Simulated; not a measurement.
# Ti3W2N5: a trial structure relaxed

Aim: relax a trial structure of Ti3W2N5 and see where it ends.

Program: an electronic-structure code. Level of theory: DFT PBE, scalar-relativistic, plane waves, PAW. These are calculated values, not measurements.

## 1. The starting structure

It takes space group P-6m2 (No. 187, hexagonal). The conventional cell has a = 3.121 Å, b = 3.121 Å, c = 15.280 Å, α = 90.00°, β = 90.00°, γ = 120.00°. Around Ti (site symmetry 3m) lie 6 N at 2.36 Å. Ti (site symmetry -6m2) has 6 N at 2.36 Å as nearest neighbours. W (site symmetry 3m) has 6 N at 2.36 Å as nearest neighbours. N (site symmetry 3m) is surrounded by 3 W at 2.36 Å and 3 Ti at 2.36 Å. N (site symmetry 3m) is surrounded by 6 Ti at 2.36 Å. N (site symmetry -6m2) has 6 W at 2.36 Å as nearest neighbours.

As a file:

```
Ti W N
1.0
     3.12075    0.00000    0.00000
    -1.56037    2.70265    0.00000
     0.00000    0.00000   15.27979
Ti W N
3 2 5
Direct
  0.33333 0.66667 0.80000
  0.33333 0.66667 0.00000
  0.33333 0.66667 0.20000
  0.33333 0.66667 0.40000
  0.33333 0.66667 0.60000
  0.00000 0.00000 0.70000
  0.00000 0.00000 0.90000
  0.00000 0.00000 0.10000
  0.00000 0.00000 0.30000
  0.00000 0.00000 0.50000
```

The start is an ordering of an alloy on its end members' structure types: elements ordered on the sites of the WN type, W/Ti on W (P-6m2, No. 187).

## 2. A first look at the guess

input.yaml reads:

```yaml
crystal:
  lattice:
    - [3.12074686, 0.0, 0.0]
    - [-1.56037343, 2.70264606, 0.0]
    - [0.0, 0.0, 15.27978902]
  atoms:
    - { symbol: Ti, position: [0.33333333, 0.66666667, 0.8], spin: 1.0 }
    - { symbol: Ti, position: [0.33333333, 0.66666667, 0.0], spin: 1.0 }
    - { symbol: Ti, position: [0.33333333, 0.66666667, 0.2], spin: 1.0 }
    - { symbol: W, position: [0.33333333, 0.66666667, 0.4] }
    - { symbol: W, position: [0.33333333, 0.66666667, 0.6] }
    - { symbol: "N", position: [0.0, 0.0, 0.7] }
    - { symbol: "N", position: [0.0, 0.0, 0.9] }
    - { symbol: "N", position: [0.0, 0.0, 0.1] }
    - { symbol: "N", position: [0.0, 0.0, 0.3] }
    - { symbol: "N", position: [0.0, 0.0, 0.5] }
basis:
  ecutwfc: 420
kpoints:
  mp_grid: { grid: [6, 6, 1] }
hamiltonian:
  xc: pbe
scf:
  occupations: { method: gaussian, width: 0.1 }
  lower_state_search: "off"
output:
  forces: true
  stress: true
  eigenvalues: true
  populations: true
magnetization:
  spin_polarized: true
```

Launch:

```console
$ dft run input.yaml --threads 1 --pin off --max-ram 2560MiB --backend cpu --events-out ev --progress --plain --runs-dir out
```

What it wrote, shortened:

```text
[...]
SCF converged after 21 iterations
Magnetization: 1.3370 μB (45.1685 up, 43.8315 down)
Absolute magnetization: 1.6657 μB (∫|ρ↑−ρ↓|, with the PAW one-centre terms)
Spin contamination: 0.0580 ħ² per cell (⟨S²⟩ above its minimum at these occupations)
[...]
Free energy (F): -30193.053571 eV
[...]
E sigma→0 (E₀):  -30193.038775 eV
Entropy (-TS):   -0.029592 eV (-2.959 meV/atom)
Fermi energy:    13.584055 eV
[...]
--- Forces (eV/Å), atoms counted from 1 ---
  atom   1  Ti     0.00000000     0.00000000     1.00436355
  atom   2  Ti     0.00000000     0.00000000     0.00000000
  atom   3  Ti    -0.00000000     0.00000000    -1.00436355
[...]
  atom   8  N     -0.00000000     0.00000000     0.12059406
[...]
--- Stress (GPa, compression-positive) ---
      -40.593540       0.000000       0.000000
       -0.000000     -40.593540       0.000000
        0.000000       0.000000     -54.012743
  P = ⅓ Tr σ = -45.0666 GPa (-450.666 kbar)
--- Band table (eV; the first three rows and the last of 14) ---
[...]
--- Löwdin populations: 10 sites ---
  site symbol       q [e]    m [muB]
     0     Ti     11.1297     0.2768
     1     Ti     11.0502     0.8816
     2     Ti     11.1297     0.2768
     3      W     13.0979     0.0039
     4      W     13.0979     0.0039
     5      N      5.7777    -0.0150
     6      N      5.8375    -0.0595
     7      N      5.8375    -0.0595
     8      N      5.7777    -0.0150
     9      N      5.7531    -0.0098
  spilling = 0.005743 (of n_electrons = 89.000000)
```

It took 41 s on 1 thread of Intel Xeon at 2.50GHz (Skylake/Cascade Lake), shared host; peak memory 0.45 GiB.

By site:

| atom | moment in the atom's sphere (μB) | Löwdin electrons |
| --- | --- | --- |
| Ti1 | 0.18 | 11.13 |
| Ti2 | 0.57 | 11.05 |
| Ti3 | 0.18 | 11.13 |
| W4 | 0.00 | 13.10 |
| W5 | 0.00 | 13.10 |
| N6 | -0.01 | 5.78 |
| N7 | -0.05 | 5.84 |
| N8 | -0.05 | 5.84 |
| N9 | -0.01 | 5.78 |
| N10 | -0.01 | 5.75 |

The Löwdin counts miss 0.51 of the 89 electrons, which the atomic orbitals do not span, so they are no charges.

Read-out: pressure -45.1 GPa, largest force 1.43 eV/Å, gap on this mesh none (metal). A guess like this is first relaxed loosely on the coarse mesh.

## 3. Coarse relaxation

input.yaml: that of step 2 with these lines changed.

```diff
@@ -32 +32,6 @@
   spin_polarized: true
+relax:
+  adjacent_minimum: "off"
+  f_tol: 0.04
+  max_steps: 70
+  cell: { stress_tol: 0.4 }
```

Launch:

```console
$ dft run input.yaml --threads 1 --pin off --max-ram 2560MiB --backend cpu --events-out ev --progress --plain --runs-dir out
```

What it wrote:

```text
Warning: RAYON_NUM_THREADS=1 ignored (pool sized by the plan → 1); use --threads N
Engine: dft, x86_64-unknown-linux-gnu
Pseudopotentials: kind: paw
Pseudopotential: Ti, paw, valence charge 12, recommended cutoff 420 eV (normal), Ti.paw
Pseudopotential: W, paw, valence charge 14, recommended cutoff 420 eV (normal), W.paw
Pseudopotential: N, paw, valence charge 5, recommended cutoff 420 eV (normal), N.paw
Functional definition: PBE
  parameter kappa = 0.804
  parameter beta = 0.06672455060314922
  exchange = pbe_x(kappa = kappa, mu = beta*pi^2/3)
  correlation = pbe_c(beta = beta)
Crystal: 10 atoms, lattice volume = 128.874 Å³
Basis set: ecut = 420 eV, 2487 PW (Γ), exchange–correlation on 48×48×216 points (8 copies of the dense FFT grid, shifted against one another)
Bands: 56, of which v1, the nominal top of the filled ones, is band 45 counted from 1 (44 counted from 0)
Symmetry: 12 space group operations
Space group: P-6m2 (ITA 187), of the structure as read, at distance tolerance 5.1e-5 Å
Magnetic group: BNS 187.209 (UNI 1439), of the structure as read, at distance tolerance 5.1e-5 Å
k-points: 7 of 36 (time reversal used)
Non-local potential: Ti, projectors of the file, l = 0: 3, l = 1: 2, l = 2: 3, l = 3: 1
Non-local potential: W, projectors of the file, l = 0: 3, l = 1: 2, l = 2: 2, l = 3: 1
Non-local potential: N, projectors of the file, l = 0: 2, l = 1: 2, l = 2: 1
PAW form: soft (Blöchl's): semilocal exchange-correlation on the pseudo side does not see the compensation charge
PAW one-centre angular grid: Ti, 590 points (default); XC on 64 Gauss nodes
PAW one-centre angular grid: W, 590 points (default); XC on 64 Gauss nodes
PAW one-centre angular grid: N, 110 points (default); XC on 64 Gauss nodes
Initial density: superposition of atomic densities (chi_scale 0.1, normalization cell, long waves of neutral atoms (reshape's long-wave potential 7.99 eV rms, cloud 2.31 Å wide))
Starting moments: Σ|m| = 3 μB on 3 of 10 sites
Initial wavefunctions: pseudopotential atomic-orbital guess
Functional: x = pbe(κ = 0.804, μ = 0.2195149727645171), c = pbe(β = 0.06672455060314922)
SCF iter   1: F=—  HF=-30205.538092 eV  |F-HF|=—  |Δ(HF+E_count)|=         —  Δρ=9.62e-2 (↑7.71e-2 ↓9.62e-2)  dr2=4.66e2  dr2_m=2.89e-1  M=2.123 μB ∫|m|=2.484 μB  β_m=0.30  ethr=3.10e-3  ⟨swp⟩=4.8  Hψ=2859  notcnv=0
preconditioner: auto → Kerker (q_TF=auto, 2.565 Å⁻¹)  [metal: Δε(μ)=0.025 eV  Ē_g=6.628 eV  σ=0.100 eV  W_gap=0.14  n_scr=42 (ndim 8)  ℏωp=22.9 eV  f_vac=0.000  D(μ)=9.33/eV (n_scr^D=94)]
spin=Collinear: Kerker preconditioning applied to the charge; magnetization (m = ρ↑ − ρ↓) channel mixes plain (no charge-response kernel on spin).
SCF iter   2: F=—  HF=-30195.822456 eV  |F-HF|=—  |Δ(HF+E_count)|=    9.72e0  Δρ=4.64e-2 (↑4.64e-2 ↓3.76e-2)  dr2=6.59e1  dr2_m=8.83e-1  M=0.800 μB ∫|m|=1.235 μB  β_m=0.30  ethr=3.10e-3  ⟨swp⟩=3.5  Hψ=1695  notcnv=0  defer=50
SCF iter   3: F=—  HF=-30194.043435 eV  |F-HF|=—  |Δ(HF+E_count)|=    1.78e0  Δρ=2.70e-2 (↑2.69e-2 ↓2.70e-2)  dr2=2.91e1  dr2_m=4.34e-1  M=0.900 μB ∫|m|=1.326 μB  β_m=0.30  ethr=3.10e-3  ⟨swp⟩=3.6  Hψ=1420  notcnv=0  defer=62
SCF iter   4: F=—  HF=-30193.336411 eV  |F-HF|=—  |Δ(HF+E_count)|=   7.07e-1  Δρ=1.93e-2 (↑1.93e-2 ↓1.53e-2)  dr2=5.29e0  dr2_m=1.61e-1  M=1.192 μB ∫|m|=1.534 μB  β_m=0.30  ethr=3.10e-3  ⟨swp⟩=4.2  Hψ=1333  notcnv=0  defer=67
SCF iter   5: F=—  HF=-30193.165941 eV  |F-HF|=—  |Δ(HF+E_count)|=   1.70e-1  Δρ=1.25e-2 (↑1.25e-2 ↓1.24e-2)  dr2=1.17e0  dr2_m=9.84e-2  M=1.209 μB ∫|m|=1.554 μB  β_m=0.30  ethr=3.10e-3  ⟨swp⟩=2.9  Hψ=945  notcnv=0  defer=61
SCF iter   6: F=—  HF=-30193.060831 eV  |F-HF|=—  |Δ(HF+E_count)|=   1.05e-1  Δρ=8.22e-3 (↑8.17e-3 ↓8.22e-3)  dr2=5.68e-1  dr2_m=5.03e-2  M=1.279 μB ∫|m|=1.611 μB  β_m=0.30  ethr=1.32e-3  ⟨swp⟩=3.4  Hψ=1139  notcnv=0  defer=51
SCF iter   7: F=—  HF=-30193.031531 eV  |F-HF|=—  |Δ(HF+E_count)|=   2.93e-2  Δρ=6.12e-3 (↑6.12e-3 ↓5.98e-3)  dr2=3.46e-1  dr2_m=2.21e-2  M=1.383 μB ∫|m|=1.691 μB  β_m=0.30  ethr=6.39e-4  ⟨swp⟩=2.9  Hψ=1135  notcnv=0  defer=50
SCF iter   8: F=—  HF=-30193.044710 eV  |F-HF|=—  |Δ(HF+E_count)|=   1.32e-2  Δρ=6.58e-3 (↑3.81e-3 ↓6.58e-3)  dr2=6.44e-1  dr2_m=2.27e-2  M=1.267 μB ∫|m|=1.608 μB  β_m=0.30  ethr=3.89e-4  ⟨swp⟩=3.2  Hψ=1008  notcnv=0  defer=55
SCF iter   9: F=—  HF=-30193.045037 eV  |F-HF|=—  |Δ(HF+E_count)|=   3.27e-4  Δρ=4.60e-3 (↑4.60e-3 ↓2.54e-3)  dr2=2.86e-1  dr2_m=7.95e-3  M=1.388 μB ∫|m|=1.698 μB  β_m=0.30  ethr=3.89e-4  ⟨swp⟩=3.1  Hψ=906  notcnv=0  defer=54
Mixer restart at iter 9: flushing history
spin-set hold released at iteration 9 (site moments contracting): the magnetisation degrees of freedom join the quasi-Newton model from the next iteration; the mixer history was flushed
SCF iter  10: F=—  HF=-30193.044275 eV  |F-HF|=—  |Δ(HF+E_count)|=   7.62e-4  Δρ=3.18e-3 (↑1.99e-3 ↓3.18e-3)  dr2=7.74e-3  dr2_m=6.51e-3  M=1.328 μB ∫|m|=1.659 μB  β_m=0.33  ethr=3.21e-4  ⟨swp⟩=1.8  Hψ=911  notcnv=0  defer=54
SCF iter  11: F=—  HF=-30193.047753 eV  |F-HF|=—  |Δ(HF+E_count)|=   3.48e-3  Δρ=1.99e-3 (↑1.99e-3 ↓1.88e-3)  dr2=6.09e-3  dr2_m=3.77e-3  M=1.345 μB ∫|m|=1.673 μB  β_m=0.25  ethr=8.69e-6  ⟨swp⟩=2.0  Hψ=919  notcnv=0  defer=54
SCF iter  12: F=—  HF=-30193.050994 eV  |F-HF|=—  |Δ(HF+E_count)|=   3.24e-3  Δρ=1.69e-3 (↑1.04e-3 ↓1.69e-3)  dr2=2.36e-3  dr2_m=1.86e-3  M=1.335 μB ∫|m|=1.667 μB  β_m=0.46  ethr=6.85e-6  ⟨swp⟩=2.0  Hψ=884  notcnv=0  defer=54
SCF iter  13: F=—  HF=-30193.053472 eV  |F-HF|=—  |Δ(HF+E_count)|=   2.48e-3  Δρ=4.25e-4 (↑4.25e-4 ↓2.61e-4)  dr2=1.01e-3  dr2_m=1.15e-4  M=1.345 μB ∫|m|=1.676 μB  β_m=0.53  ethr=2.65e-6  ⟨swp⟩=2.4  Hψ=1349  notcnv=0  defer=54
SCF iter  14: F=—  HF=-30193.053555 eV  |F-HF|=—  |Δ(HF+E_count)|=   8.34e-5  Δρ=1.63e-4 (↑8.88e-5 ↓1.63e-4)  dr2=2.29e-4  dr2_m=1.07e-5  M=1.342 μB ∫|m|=1.673 μB  β_m=0.56  ethr=1.13e-6  ⟨swp⟩=2.0  Hψ=858  notcnv=0  defer=54
SCF iter  15: F=—  HF=-30193.053562 eV  |F-HF|=—  |Δ(HF+E_count)|=   7.30e-6  Δρ=8.07e-5 (↑5.10e-5 ↓8.07e-5)  dr2=1.29e-4  dr2_m=2.64e-6  M=1.341 μB ∫|m|=1.670 μB  β_m=0.65  ethr=2.57e-7  ⟨swp⟩=2.0  Hψ=871  notcnv=0  defer=54
SCF iter  16: F=—  HF=-30193.053567 eV  |F-HF|=—  |Δ(HF+E_count)|=   4.95e-6  Δρ=5.27e-5 (↑3.48e-5 ↓5.27e-5)  dr2=5.76e-5  dr2_m=1.23e-6  M=1.339 μB ∫|m|=1.668 μB  β_m=0.73  ethr=1.45e-7  ⟨swp⟩=1.6  Hψ=739  notcnv=0  defer=54
SCF iter  17: F=—  HF=-30193.053571 eV  |F-HF|=—  |Δ(HF+E_count)|=   3.49e-6  Δρ=3.03e-5 (↑1.56e-5 ↓3.03e-5)  dr2=1.42e-5  dr2_m=3.48e-7  M=1.338 μB ∫|m|=1.665 μB  β_m=0.77  ethr=6.48e-8  ⟨swp⟩=1.8  Hψ=810  notcnv=0  defer=54
SCF iter  18: F=—  HF=-30193.053571 eV  |F-HF|=—  |Δ(HF+E_count)|=   8.67e-8  Δρ=9.54e-6 (↑7.76e-6 ↓9.54e-6)  dr2=5.54e-7  dr2_m=5.47e-8  M=1.337 μB ∫|m|=1.663 μB  β_m=0.87  ethr=1.59e-8  ⟨swp⟩=2.0  Hψ=802  notcnv=0  defer=54
SCF iter  19: F=—  HF=-30193.053571 eV  |F-HF|=—  |Δ(HF+E_count)|=   7.14e-8  Δρ=5.91e-6 (↑5.91e-6 ↓4.43e-6)  dr2=1.90e-7  dr2_m=1.48e-8  M=1.337 μB ∫|m|=1.663 μB  β_m=0.91  ethr=6.22e-10  ⟨swp⟩=2.0  Hψ=1003  notcnv=0  defer=54
SCF iter  20: F=—  HF=-30193.053571 eV  |F-HF|=—  |Δ(HF+E_count)|=   1.82e-8  Δρ=4.42e-6 (↑2.53e-6 ↓4.42e-6)  dr2=2.10e-7  dr2_m=3.09e-9  M=1.337 μB ∫|m|=1.663 μB  β_m=0.76  ethr=1.12e-10  ⟨swp⟩=14.4  Hψ=3578  notcnv=0
SCF iter  21: F=-30193.053571 eV  HF=-30193.053571 eV  |F-HF|=5.33e-8  |Δ(HF+E_count)|=   4.09e-9  Δρ=1.88e-6 (↑1.88e-6 ↓1.41e-6)  dr2=5.55e-8  dr2_m=5.58e-10  M=1.337 μB ∫|m|=1.663 μB  ethr=1.12e-10  ⟨swp⟩=2.1  Hψ=2257  notcnv=0
SCF 1 converged in 21 iterations: F = -30193.053571 eV  dr2 = 5.55e-8
relax step   1: F+E_penalty+E_count = -30193.05357092 eV  Δ(F+E_penalty+E_count) = +0.000e0 eV  max|allowed force component| = 1.432e0 eV/Å  Δτ_max = 0.0000 Å  P = -45.067 GPa  Ω = 128.874 Å³  (21 SCF iters, dr2 threshold 1.00e-7 eV, accepted)
[... from here on, the SCF cycles and remarks between the steps are left out ...]
relax step   2: F+E_penalty+E_count = -30196.99761365 eV  Δ(F+E_penalty+E_count) = -3.944e0 eV  max|allowed force component| = 1.062e0 eV/Å  Δτ_max = 0.0340 Å  P = -29.032 GPa  Ω = 113.407 Å³  energy of the carried Pulay correction = +3.771e-2 eV  (16 SCF iters, dr2 threshold 1.00e-6 eV, accepted)
relax step   3: F+E_penalty+E_count = -30198.40908896 eV  Δ(F+E_penalty+E_count) = -1.411e0 eV  max|allowed force component| = 7.039e-1 eV/Å  Δτ_max = 0.0750 Å  P = +6.072 GPa  Ω = 98.764 Å³  energy of the carried Pulay correction = +7.815e-2 eV  (20 SCF iters, dr2 threshold 1.00e-6 eV, accepted)
relax step   4: F+E_penalty+E_count = -30198.45865100 eV  Δ(F+E_penalty+E_count) = -4.956e-2 eV  max|allowed force component| = 3.249e-1 eV/Å  Δτ_max = 0.0431 Å  P = -0.589 GPa  Ω = 100.429 Å³  energy of the carried Pulay correction = +7.329e-2 eV  (17 SCF iters, dr2 threshold 1.00e-6 eV, accepted)
relax step   5: F+E_penalty+E_count = -30198.46234600 eV  Δ(F+E_penalty+E_count) = -3.695e-3 eV  max|allowed force component| = 1.358e-1 eV/Å  Δτ_max = 0.0134 Å  P = -0.096 GPa  Ω = 100.265 Å³  energy of the carried Pulay correction = +7.376e-2 eV  (12 SCF iters, dr2 threshold 1.00e-6 eV, accepted)
relax step   6: F+E_penalty+E_count = -30198.46303276 eV  Δ(F+E_penalty+E_count) = -6.868e-4 eV  max|allowed force component| = 9.917e-3 eV/Å  Δτ_max = 0.0047 Å  P = -0.022 GPa  Ω = 100.243 Å³  energy of the carried Pulay correction = +7.383e-2 eV  (11 SCF iters, dr2 threshold 1.00e-6 eV, accepted)
relax step   7: F+E_penalty+E_count = -30198.43509371 eV  Δ(F+E_penalty+E_count) = +2.794e-2 eV  max|allowed force component| = 9.188e-3 eV/Å  Δτ_max = 0.0000 Å  P = -0.435 GPa  Ω = 100.243 Å³  stress off target by 4.62e-1 GPa  SCF on the basis re-selected at this cell (its energy is not comparable with the rows above)  (11 SCF iters)
relax step   8: F+E_penalty+E_count = -30198.43586742 eV  Δ(F+E_penalty+E_count) = -7.737e-4 eV  max|allowed force component| = 8.157e-3 eV/Å  Δτ_max = 0.0023 Å  P = +0.082 GPa  Ω = 100.057 Å³  energy of the carried Pulay correction = +5.597e-4 eV  (14 SCF iters, dr2 threshold 5.34e-7 eV, accepted)
relax step   9: F+E_penalty+E_count = -30198.43546487 eV  Δ(F+E_penalty+E_count) = +4.025e-4 eV  max|allowed force component| = 8.174e-3 eV/Å  Δτ_max = 0.0000 Å  P = +0.077 GPa  Ω = 100.057 Å³  stress off target by 1.22e-1 GPa  SCF on the basis re-selected at this cell (its energy is not comparable with the rows above)  (3 SCF iters)
basis re-selected at this cell: Δ(F+E_penalty+E_count) = +4.025e-4 eV, ΔP = -0.005 GPa vs the last step (what re-selecting the basis moved, of the pressure what is left beyond the Pulay correction that the steps carried, after the strain that the cell walked since its last selection, with what the two solves' SCF thresholds leave and, on support functions, any second-order correction that the steps lacked; it is no measure of the basis error at this ecutwfc). This SCF's stress stands 1.22e-1 GPa from its target on what of the cell is left free (relax.cell.stress_tol is 4.00e-1 GPa) and its largest allowed force component is 8.17e-3 eV/Å (relax.f_tol is 4.00e-2 eV/Å): within both
SCF converged after 3 iterations
Magnetization: 0.2646 μB (44.6323 up, 44.3677 down)
Absolute magnetization: 0.2914 μB (∫|ρ↑−ρ↓|, with the PAW one-centre terms)
Spin contamination: 0.0061 ħ² per cell (⟨S²⟩ above its minimum at these occupations)
Per-site moments (μB) at R_I (Å): [(0.024521050033922707, 0.8756725036478995), (0.09880408943912332, 0.8872688914354739), (0.024521050033922576, 0.8756725036478987), (0.00424277301573322, 0.8782727216835529), (0.004242773015733261, 0.8782727216835516), (-0.0009799671508468235, 0.8782727216835516), (-0.0035292864436466138, 0.8756725036478995), (-0.003529286443646634, 0.8756725036478987), (-0.0009799671508468884, 0.8782727216835529), (-0.00032577474895917335, 0.9085206883194096)]
Free energy (F): -30198.435465 eV
Harris-Foulkes:  -30198.435465 eV  (|F-HF|=4.21e-9)
Internal energy: -30198.407852 eV  (E = F + TS)
E sigma→0 (E₀):  -30198.421658 eV
Entropy (-TS):   -0.027613 eV (-2.761 meV/atom)
Fermi energy:    18.624034 eV
--- Per-component energies (eV) ---
  E_band       = -404.357216
  E_kinetic    = 2385.517338
  E_local      = -3948.299427  (includes V_loc(G=0)·N_el)
  E_nonlocal   = 246.285927
  E_hartree    = 1501.777099
  E_xc         = -1134.086213
  E_vxc        = -1235.671056  (∫ρ·V_xc dr)
  E_paw        = -20902.247053  (= ΣΔE_a)
  E_vpaw       = -855.745274  (= ΣTr[D̂ρ^β])
  E_aug_tail   = 0.000747  (compensation charges beyond the density's cutoff)
  E_ewald      = -8347.356270
  E_smearing   = -0.027613  (= −TS)
  E_closure    = -0.000000  (closes the sum)
  Σ components = -30198.435465   (vs F -30198.435465, Δ=0.00e0)
--- Forces (eV/Å), atoms counted from 1 ---
  atom   1  Ti     0.00000000    -0.00000000     0.00817359
  atom   2  Ti     0.00000000     0.00000000     0.00000000
  atom   3  Ti     0.00000000    -0.00000000    -0.00817359
  atom   4  W     -0.00000000    -0.00000000    -0.00206728
  atom   5  W      0.00000000    -0.00000000     0.00206728
  atom   6  N      0.00000000     0.00000000    -0.00573994
  atom   7  N     -0.00000000    -0.00000000    -0.00063147
  atom   8  N     -0.00000000    -0.00000000     0.00063147
  atom   9  N      0.00000000     0.00000000     0.00573994
  atom  10  N     -0.00000000     0.00000000     0.00000000
  max |Σ_I F_I| component: 1.57e-16 eV/Å
--- Stress (GPa, compression-positive) ---
        0.122459       0.000000       0.000000
        0.000000       0.122459       0.000000
        0.000000       0.000000      -0.014385
  P = ⅓ Tr σ = 0.0768 GPa (0.768 kbar)
--- Band table (eV; the first three rows and the last of 14) ---
  k-point 0 ↑: bands = ["-57.2390", "-57.2221", "-38.2774", "-38.2328", "-38.1977", "-21.9000", "-21.5620", "-21.0785", "-21.0785", "-21.0500", "-21.0500", "-14.8511", "-14.6114", "-14.3009", "-14.3009", "-14.2166", "-14.2082", "-14.2082", "-14.1990", "-14.1990", "-0.3490", "1.4132", "2.1533", "3.1979", "4.1534", "8.7212", "10.5572", "12.5675", "12.6209", "12.6209", "13.4085", "13.7319", "13.7319", "14.0282", "14.0282", "15.4969", "15.5577", "15.8036", "15.8036", "16.2350", "16.2350", "17.3613", "17.3613", "17.9320", "17.9934", "18.8622", "18.8622", "19.5779", "19.5779", "19.7019", "19.7019", "20.0626", "20.5275", "20.5275", "20.5384", "21.2416"]
[... 3 lines left out ...]
--- Relaxed structure (7 steps of the walk, 7 accepted, 2 SCFs on fresh bases) ---
  F+E_penalty+E_count = -30198.43546487 eV   max|allowed force component| = 8.174e-3 eV/Å   (the final SCF, on the basis selected at the relaxed cell)
  cell:  # Å, volume = 100.0566 Å³
    - [2.8810471061554592, -1.0153818135931543e-32, 0.0]
    - [-1.4405235530777296, 2.49505998343027, 0.0]
    - [0.0, 0.0, 13.919205769459133]
  atoms:
    - { symbol: Ti, position: [0.3333333333333333, 0.6666666666666666, 0.8072662276512133] }
    - { symbol: Ti, position: [0.3333333333333333, 0.6666666666666666, 6.811835452856824e-20] }
    - { symbol: Ti, position: [0.3333333333333333, 0.6666666666666666, 0.19273377234878655] }
    - { symbol: W, position: [0.3333333333333333, 0.6666666666666666, 0.3962846554371559] }
    - { symbol: W, position: [0.3333333333333333, 0.6666666666666666, 0.603715344562844] }
    - { symbol: N, position: [-1.8503717008154222e-17, 1.8503717008154225e-17, 0.6992006290410905] }
    - { symbol: N, position: [-1.8503717008154222e-17, 1.8503717008154225e-17, 0.9020243363697095] }
    - { symbol: N, position: [-1.8503717008154222e-17, 1.8503717008154225e-17, 0.09797566363029052] }
    - { symbol: N, position: [-1.8503717008154222e-17, 1.8503717008154225e-17, 0.3007993709589092] }
    - { symbol: N, position: [-1.8503717008154222e-17, 1.8503717008154225e-17, 0.49999999999999994] }
--- Löwdin populations: 10 sites ---
  site symbol       q [e]    m [muB]
     0     Ti     11.2689     0.0435
     1     Ti     11.1851     0.1687
     2     Ti     11.2689     0.0435
     3      W     13.1353     0.0070
     4      W     13.1353     0.0070
     5      N      5.7044    -0.0012
     6      N      5.7352    -0.0047
     7      N      5.7352    -0.0047
     8      N      5.7044    -0.0012
     9      N      5.6986    -0.0005
  spilling = 0.004816 (of n_electrons = 89.000000)
```

It took 4.6 min on 1 thread of Intel Xeon at 2.50GHz (Skylake/Cascade Lake), shared host; peak memory 0.48 GiB.

The steps of the relaxation:

| step | E - E(step 1) (eV/cell) | largest force component (eV/Å) | pressure (GPa) | volume (Å³) |
| --- | --- | --- | --- | --- |
| 1 | 0.0000 | 1.4322 | -45.07 | 128.87 |
| 2 | -3.9440 | 1.0616 | -29.03 | 113.41 |
| 3 | -5.3555 | 0.7039 | 6.07 | 98.76 |
| 4 | -5.4051 | 0.3249 | -0.59 | 100.43 |
| 5 | -5.4088 | 0.1358 | -0.10 | 100.26 |
| 6 | -5.4095 | 0.0099 | -0.02 | 100.24 |
| 7 | -5.3815 | 0.0092 | -0.44 | 100.24 |
| 8 | -5.3823 | 0.0082 | 0.08 | 100.06 |
| 9 | -5.3819 | 0.0082 | 0.08 | 100.06 |

Step 1 is the start. Steps 7, 9 each repeat the geometry before them on a plane-wave basis chosen anew, so the energy can jump there without any move.

|  | before | after | change |
| --- | --- | --- | --- |
| a (Å) | 3.121 | 2.881 | -7.7 % |
| b (Å) | 3.121 | 2.881 | -7.7 % |
| c (Å) | 15.280 | 13.919 | -8.9 % |
| volume (Å³/atom) | 12.89 | 10.01 | -22.4 % |
| shortest distance (Å) | 2.362 | 2.123 | -10.1 % |
| space group (0.01 Å) | P-6m2 | P-6m2 | same |

The run keeps the 12 symmetry operations of the start, so it could not have lowered the symmetry.

By site:

| atom | moment in the atom's sphere (μB) | Löwdin electrons |
| --- | --- | --- |
| Ti1 | 0.02 | 11.27 |
| Ti2 | 0.10 | 11.19 |
| Ti3 | 0.02 | 11.27 |
| W4 | 0.00 | 13.14 |
| W5 | 0.00 | 13.14 |
| N6 | 0.00 | 5.70 |
| N7 | 0.00 | 5.74 |
| N8 | 0.00 | 5.74 |
| N9 | 0.00 | 5.70 |
| N10 | 0.00 | 5.70 |

The Löwdin counts miss 0.43 of the 89 electrons, which the atomic orbitals do not span, so they are no charges.

(Continued in part 2 of 3.)
